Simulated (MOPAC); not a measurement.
# C2H3AlBr− (SMILES C#[C][AlH2-][Br]) at PM7- (COSMO benzene)

What is the vertical electron affinity of C2H3AlBr− at PM7- (COSMO benzene)? 

Program for the calculation: MOPAC 23.2.5.

9 further runs of the same task are left out: 2 that didn't finish, 7 set aside as unsound or not needed.

### 1 The molecule

C2H3AlBr−: 7 atoms, total charge -1, spin state singlet. As SMILES, `C#[C][AlH2-][Br]`. Geometry: a GFN2-xTB relaxation, a rough one for these elements and not checked as a minimum.

Bond lengths: C1–C2 1.211 Å, C2–Al3 1.999 Å, Al3–Br4 2.316 Å, C1–H5 1.060 Å, Al3–H6 1.599 Å, Al3–H7 1.599 Å. Angles: C1–C2–Al3 177.7°, C2–Al3–Br4 107.8°, C2–C1–H5 179.6°, C2–Al3–H6 112.6°, C2–Al3–H7 112.7°, Br4–Al3–H6 106.0°, Br4–Al3–H7 106.2°, H6–Al3–H7 111.1°.

### 2 The energy at PM7- (COSMO benzene)

Input file job.mop:

```
pm7- 1scf eps=2.27 charge=-1 aux(precision=6) t=10m threads=1
job C2H3AlBr

C      0.533770 1    -1.874810 1     0.878200 1
C      0.263210 1    -0.797030 1     0.396850 1
Al    -0.122890 1     1.015240 1    -0.353560 1
Br    -2.001650 1     0.838430 1    -1.696040 1
H      0.767580 1    -2.821120 1     1.294180 1
H     -0.489140 1     2.084130 1     0.777980 1
H      1.049130 1     1.555170 1    -1.297610 1
```

Launch:

```console
$ mopac job.mop
```

job.out (excerpt; [...] marks lines left out):

```text
MOPAC v23.2.5
PM7- CALCULATION RESULTS
[...]
           Empirical Formula: C2 H3 Al Br  =     7 atoms
      MOLECULAR POINT GROUP   :   Cs
[...]
     SCF FIELD WAS ACHIEVED
[...]
          FINAL HEAT OF FORMATION =        -29.14939 KCAL/MOL =    -121.96105 KJ/MOL
          VAN DER WAALS AREA      =        133.41 SQUARE ANGSTROMS
          DIELECTRIC ENERGY       =         -1.14779 EV
          COSMO AREA              =        133.41 SQUARE ANGSTROMS
          COSMO VOLUME            =        121.71 CUBIC ANGSTROMS
          IONIZATION POTENTIAL    =          7.905354 EV
          HOMO LUMO ENERGIES (EV) =         -7.905  2.886
          NO. OF FILLED LEVELS    =         11
          MOLECULAR WEIGHT        =        133.9312         POINT GROUP:  Cs
[...]
                             CARTESIAN COORDINATES
   1    C        0.533770000    -1.874810000     0.878200000
   2    C        0.263210000    -0.797030000     0.396850000
   3   Al       -0.122890000     1.015240000    -0.353560000
   4   Br       -2.001650000     0.838430000    -1.696040000
   5    H        0.767580000    -2.821120000     1.294180000
   6    H       -0.489140000     2.084130000     0.777980000
   7    H        1.049130000     1.555170000    -1.297610000
           Empirical Formula: C2 H3 Al Br  =     7 atoms
      MOLECULAR POINT GROUP   :   Cs
[...]
              NET ATOMIC CHARGES AND DIPOLE CONTRIBUTIONS
  ATOM NO.   TYPE          CHARGE      No. of ELECS.   s-Pop       p-Pop       d-Pop
    1          C          -0.281746        4.2817     1.16168     3.12007
    2          C          -0.214168        4.2142     1.24030     2.97387
    3         Al          -0.053042        3.0530     0.51968     1.92200     0.61136
    4         Br          -0.355879        7.3559     1.88036     5.47434     0.00118
    5          H           0.161194        0.8388     0.83881
    6          H          -0.128085        1.1281     1.12808
    7          H          -0.128275        1.1283     1.12827
 DIPOLE           X         Y         Z       TOTAL
 POINT-CHG.    -2.755    -0.496    -1.910     3.389
 HYBRID        -0.286    -2.062     0.308     2.105
 SUM           -3.041    -2.558    -1.601     4.284
[...]
 * JOB ENDED NORMALLY *
[...]
```

It took 0.04 s on 1 thread of Arm Neoverse N1, shared host.

### 3 Doublet [C2H3AlBr]2−

Input file job.mop:

```
PM7- UHF CHARGE=-2 EPS=2.27 1SCF AUX(PRECISION=9) THREADS=1
C2H3AlBr

C 0.533770 1 -1.874810 1 0.878200 1
C 0.263210 1 -0.797030 1 0.396850 1
Al -0.122890 1 1.015240 1 -0.353560 1
Br -2.001650 1 0.838430 1 -1.696040 1
H 0.767580 1 -2.821120 1 1.294180 1
H -0.489140 1 2.084130 1 0.777980 1
H 1.049130 1 1.555170 1 -1.297610 1
```

Launch:

```console
$ mopac job.mop
```

job.out (excerpt; [...] marks lines left out):

```text
MOPAC v23.2.5
PM7- CALCULATION RESULTS
[...]
           Empirical Formula: C2 H3 Al Br  =     7 atoms
      MOLECULAR POINT GROUP   :   Cs
[...]
     SCF FIELD WAS ACHIEVED
[...]
          FINAL HEAT OF FORMATION =        -19.06271 KCAL/MOL =     -79.75839 KJ/MOL
          VAN DER WAALS AREA      =        133.41 SQUARE ANGSTROMS
          DIELECTRIC ENERGY       =         -4.52224 EV
          COSMO AREA              =        133.41 SQUARE ANGSTROMS
          COSMO VOLUME            =        121.71 CUBIC ANGSTROMS
          IONIZATION POTENTIAL    =          1.995718 EV
          ALPHA SOMO LUMO (EV)    =         -1.996  6.288
          BETA  SOMO LUMO (EV)    =         -4.556  4.879
          NO. OF ALPHA ELECTRONS  =         12
          NO. OF BETA  ELECTRONS  =         11
          MOLECULAR WEIGHT        =        133.9312         POINT GROUP:  Cs
[...]
                             CARTESIAN COORDINATES
   1    C        0.533770000    -1.874810000     0.878200000
   2    C        0.263210000    -0.797030000     0.396850000
   3   Al       -0.122890000     1.015240000    -0.353560000
   4   Br       -2.001650000     0.838430000    -1.696040000
   5    H        0.767580000    -2.821120000     1.294180000
   6    H       -0.489140000     2.084130000     0.777980000
   7    H        1.049130000     1.555170000    -1.297610000
           Empirical Formula: C2 H3 Al Br  =     7 atoms
      MOLECULAR POINT GROUP   :   Cs
[...]
              NET ATOMIC CHARGES AND DIPOLE CONTRIBUTIONS
  ATOM NO.   TYPE          CHARGE      No. of ELECS.   s-Pop       p-Pop       d-Pop
    1          C          -0.601891        4.6019     1.13869     3.46320
    2          C           0.113946        3.8861     1.26054     2.62552
    3         Al          -1.476432        4.4764     0.48296     3.63362     0.35985
    4         Br          -0.544613        7.5446     1.92238     5.62150     0.00073
    5          H           0.139398        0.8606     0.86060
    6          H           0.185138        0.8149     0.81486
    7          H           0.184454        0.8155     0.81555
 DIPOLE           X         Y         Z       TOTAL
 POINT-CHG.    -5.210     1.461    -4.219     6.862
 HYBRID        -0.834    -3.021     0.149     3.138
 SUM           -6.044    -1.560    -4.070     7.452
[...]
                    (S**2)  =    0.767178
[...]
 * JOB ENDED NORMALLY *
[...]
```

It took 0.06 s on 1 thread of Arm Neoverse N1, shared host.

### 4 Results

Level: PM7- (COSMO benzene).

| quantity | value |
| --- | --- |
| singlet C2H3AlBr−: HOMO energy | -7.91 eV |
| singlet C2H3AlBr−: LUMO energy | 2.89 eV |
| singlet C2H3AlBr−: HOMO–LUMO gap | 10.79 eV |
| singlet C2H3AlBr−: heat of formation | -29.1 kcal/mol |
| doublet [C2H3AlBr]2−: HOMO energy (over α and β) | -2.00 eV |
| doublet [C2H3AlBr]2−: LUMO energy (over α and β) | 4.88 eV |
| doublet [C2H3AlBr]2−: heat of formation | -19.1 kcal/mol |
| doublet [C2H3AlBr]2−: ⟨S²⟩ | 0.767 |
| vertical electron affinity (to the doublet dianion) | -0.437 eV |

The dianion lies 0.44 eV (42.2 kJ/mol) above the anion: the electron isn't bound at this level.
